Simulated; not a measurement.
**Te2P3: structure types compared**

2 trial structures of Te2P3 are relaxed, then compared.

Method: DFT PBE, scalar-relativistic, plane waves, PAW.

### 1 The system as given

Symmetry: P-3m1, No. 164, trigonal system. The conventional cell has a = 4.401 Å, b = 4.401 Å, c = 6.848 Å, α = 90.00°, β = 90.00°, γ = 120.00°. Te (site symmetry 3m) has 7 P at 2.65 to 3.04 Å as nearest neighbours. Around P (site symmetry -3m) lie 6 Te at 3.04 Å. Around P (site symmetry 3m) lie 4 Te at 2.65 to 2.74 Å.

Structure file:

```
Te P
1.0
     4.40129    0.00000    0.00000
    -2.20064    3.81163    0.00000
     0.00000    0.00000    6.84769
Te P
2 3
Direct
  0.33333 0.66667 0.24500
  0.66667 0.33333 0.75500
  0.00000 0.00000 0.00000
  0.33333 0.66667 0.64500
  0.66667 0.33333 0.35500
```

This is candidate A: A-type sesquioxide type (P-3m1, No. 164).

### 2 A first look at the start (candidate A)

input.yaml reads:

```yaml
crystal:
  lattice:
    - [4.401289862, 0.0, 0.0]
    - [-2.200644931, 3.8116288299, 0.0]
    - [0.0, 0.0, 6.8476920949]
  atoms:
    - { symbol: Te, position: [0.3333333333, 0.6666666667, 0.245] }
    - { symbol: Te, position: [0.6666666667, 0.3333333333, 0.755] }
    - { symbol: P, position: [0.0, 0.0, 0.0] }
    - { symbol: P, position: [0.3333333333, 0.6666666667, 0.645] }
    - { symbol: P, position: [0.6666666667, 0.3333333333, 0.355] }
basis:
  ecutwfc: 420
kpoints:
  mp_grid: { grid: [6, 6, 4] }
hamiltonian:
  xc: pbe
scf:
  occupations: { method: gaussian, width: 0.1 }
  lower_state_search: "off"
output:
  forces: true
  stress: true
  eigenvalues: true
```

Run with:

```console
dft run input.yaml --threads 1 --pin off --max-ram 2560MiB --backend cpu --events-out ev --progress --plain --runs-dir out
```

Log (excerpt; [...] marks lines left out):

```text
Warning: RAYON_NUM_THREADS=1 ignored (pool sized by the plan → 1); use --threads N
[...]
Pseudopotentials: kind: paw
Pseudopotential: Te, paw, valence charge 16, recommended cutoff 420 eV (normal), Te.paw
Pseudopotential: P, paw, valence charge 5, recommended cutoff 420 eV (normal), P.paw
Functional definition: PBE
[...]
Crystal: 5 atoms, lattice volume = 114.877 Å³
Basis set: ecut = 420 eV, 2273 PW (Γ), exchange–correlation on 60×60×96 points (8 copies of the dense FFT grid, shifted against one another)
Bands: 29, of which v1, the nominal top of the filled ones, is band 24 counted from 1 (23 counted from 0)
Symmetry: 12 space group operations
Space group: P-3m1 (ITA 164), of the structure as read, at distance tolerance 4.9e-5 Å
[...]
SCF converged after 6 iterations
Free energy (F): -16223.077252 eV
[...]
E sigma→0 (E₀):  -16223.070792 eV
Entropy (-TS):   -0.012919 eV (-2.584 meV/atom)
Fermi energy:    9.389195 eV
[...]
--- Forces (eV/Å), atoms counted from 1 ---
  atom   1  Te    -0.00000000     0.00000000    -0.91610723
  atom   2  Te     0.00000000    -0.00000000     0.91610723
  atom   3  P      0.00000000     0.00000000     0.00000000
  atom   4  P      0.00000000     0.00000000     0.14997299
  atom   5  P     -0.00000000    -0.00000000    -0.14997299
[...]
--- Stress (GPa, compression-positive) ---
        3.370751       0.000000       0.000000
        0.000000       3.370751       0.000000
        0.000000       0.000000       1.998349
  P = ⅓ Tr σ = 2.9133 GPa (29.133 kbar)
--- Band table (eV; the first three rows and the last of 24) ---
[...]
```

It took 6.4 s on 1 thread of AMD EPYC 7R43 (Zen 3), shared host; peak memory 0.42 GiB.

From the probe: pressure 2.9 GPa, largest force 0.92 eV/Å, gap on this mesh none (metal). With stress or forces this large, a rough relaxation on a coarse mesh goes ahead of the careful one.

[end of part 1 of 4]
